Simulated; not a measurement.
# K2Ag4Se3: the cost of one run

Method: DFT, PBE, plane-wave PAW, default files, scalar-relativistic, as far as a step names no other.

1 further run of the same task is left out (it didn't finish).

**1. The starting structure**

Symmetry: C2/m, No. 12, monoclinic system. Conventional cell: a = 17.770 Å, b = 4.447 Å, c = 11.856 Å, α = 90.00°, β = 108.40°, γ = 90.00°. Around K (site symmetry m) lie 6 Se at 3.39 to 3.44 Å and 7 Ag at 3.60 to 3.76 Å and 1 K at 3.90 Å. Around K (site symmetry m) lie 6 Se at 3.22 to 3.44 Å and 6 Ag at 3.61 to 3.74 Å. Around Ag (site symmetry m) lie 3 Se at 2.56 to 2.73 Å and 2 Ag at 2.92 Å. Ag (site symmetry m) has 3 Se at 2.63 to 2.70 Å as nearest neighbours. Around Ag (site symmetry m) lie 4 Se at 2.60 to 3.13 Å and 4 Ag at 2.92 to 3.00 Å. Ag (site symmetry m) has 3 Se at 2.62 to 2.76 Å and 6 Ag at 2.94 to 3.10 Å as nearest neighbours. Se (site symmetry m) has 4 Ag at 2.62 to 3.57 Å and 5 K at 3.39 to 3.44 Å as nearest neighbours. Se (site symmetry m) has 4 Ag at 2.56 to 3.13 Å and 4 K at 3.22 to 3.44 Å as nearest neighbours. Only part of the 9 independent sites is listed.

Structure file:

```
K Ag Se
1.0
     8.88500   -2.22350    0.00000
     8.88500    2.22350    0.00000
    -3.74233    0.00000   11.24987
K Ag Se
4 8 6
Direct
  0.18660 0.18660 0.34400
  0.81340 0.81340 0.65600
  0.33440 0.33440 0.16100
  0.66560 0.66560 0.83900
  0.59100 0.59100 0.08910
  0.40900 0.40900 0.91090
  0.59210 0.59210 0.51710
  0.40790 0.40790 0.48290
  0.00660 0.00660 0.87760
  0.99340 0.99340 0.12240
  0.01710 0.01710 0.62980
  0.98290 0.98290 0.37020
  0.16150 0.16150 0.61610
  0.83850 0.83850 0.38390
  0.14460 0.14460 0.04030
  0.85540 0.85540 0.95970
  0.46590 0.46590 0.72230
  0.53410 0.53410 0.27770
```

**2. Single point at the given positions**

input.yaml reads:

```yaml
crystal:
  lattice:
    - [8.885, -2.2235, 0.0]
    - [8.885, 2.2235, 0.0]
    - [-3.742334982, 0.0, 11.2498739941]
  atoms:
    - { symbol: K, position: [0.1866, 0.1866, 0.344] }
    - { symbol: K, position: [0.8134, 0.8134, 0.656] }
    - { symbol: K, position: [0.3344, 0.3344, 0.161] }
    - { symbol: K, position: [0.6656, 0.6656, 0.839] }
    - { symbol: Ag, position: [0.591, 0.591, 0.0891] }
    - { symbol: Ag, position: [0.409, 0.409, 0.9109] }
    - { symbol: Ag, position: [0.5921, 0.5921, 0.5171] }
    - { symbol: Ag, position: [0.4079, 0.4079, 0.4829] }
    - { symbol: Ag, position: [0.0066, 0.0066, 0.8776] }
    - { symbol: Ag, position: [0.9934, 0.9934, 0.1224] }
    - { symbol: Ag, position: [0.0171, 0.0171, 0.6298] }
    - { symbol: Ag, position: [0.9829, 0.9829, 0.3702] }
    - { symbol: Se, position: [0.1615, 0.1615, 0.6161] }
    - { symbol: Se, position: [0.8385, 0.8385, 0.3839] }
    - { symbol: Se, position: [0.1446, 0.1446, 0.0403] }
    - { symbol: Se, position: [0.8554, 0.8554, 0.9597] }
    - { symbol: Se, position: [0.4659, 0.4659, 0.7223] }
    - { symbol: Se, position: [0.5341, 0.5341, 0.2777] }
kpoints:
  mp_grid: { grid: [7, 7, 3] }
scf:
  occupations: { method: fermi_dirac, width: 0.02 }
hamiltonian:
  xc: pbe
  pseudopotentials: { kind: paw }
output:
  forces: true
  stress: true
  populations: true
  efg: { quadrupole_moments_barn: { K: 0.0603 }, contact_densities: true }
  write_density: true
  write_potential: true
  elf: true
  volumetric_format: npy
```

On the command line:

```console
dft run input.yaml --threads 4 --pin off --max-ram 8192MiB --backend cpu --events-out ev --progress --plain --runs-dir out
```

**Question.** How long does this run take on 4 threads of Arm Neoverse V1, shared host, and how much memory does it need?

About 97 s, with a peak of 3 GiB.
